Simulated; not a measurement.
# ZrBr2: the cost of one run

Program: an electronic-structure code. Level of theory: DFT PBE+D3(BJ), scalar-relativistic, plane waves, PAW. These are calculated values, not measurements.

### Step 1. The structure to begin with

Symmetry: P-6m2, No. 187, hexagonal system. The conventional cell has a = 3.796 Å, b = 3.796 Å, c = 23.564 Å, α = 90.00°, β = 90.00°, γ = 120.00°. Zr (site symmetry -6m2) is surrounded by 6 Br at 2.82 Å. Around Br (site symmetry 3m) lie 3 Zr at 2.82 Å.

As a file:

```
Zr Br
1.0
     3.79600    0.00000    0.00000
    -1.89800    3.28743    0.00000
     0.00000    0.00000   23.56377
Zr Br
1 2
Direct
  0.00000 0.00000 0.50000
  0.33333 0.66667 0.57562
  0.33333 0.66667 0.42438
```

Free-standing sheet.

### Step 2. Relaxing the sheet and its cell in the plane

input.yaml

```yaml
crystal:
  lattice:
    - [3.795998, 0.0, 0.0]
    - [-1.897999, 3.2874307, 0.0]
    - [0.0, 0.0, 23.5637654865]
  atoms:
    - { symbol: Zr, position: [0.0, 0.0, 0.5] }
    - { symbol: Br, position: [0.33333333, 0.66666667, 0.5756196094] }
    - { symbol: Br, position: [0.33333333, 0.66666667, 0.4243803906] }
basis:
  ecutwfc: 420.0
  fft_grid_basis: typed
kpoints:
  mp_grid: { grid: [12, 12, 1] }
hamiltonian:
  xc: pbe
  dispersion: d3bj
  pseudopotentials: { kind: paw }
scf:
  occupations: { method: gaussian, width: 0.05 }
output:
  forces: true
  eigenvalues: true
  stress: true
efield:
  axis: 3
  dipole_correction: true
  ramp_width: 0.04
relax:
  adjacent_minimum: "off"
  f_tol: 0.02
  max_steps: 60
  cell: { fix: [c, alpha, beta], stress_tol: 0.05 }
```

The run is started by

```bash
dft run input.yaml --threads 1 --pin off --max-ram 2211MiB --backend cpu --events-out ev --progress --plain --runs-dir out
```

What time and memory should one allow on 1 thread of Arm Neoverse N1, shared host?

About 97 s, with a peak of 0.46 GiB.
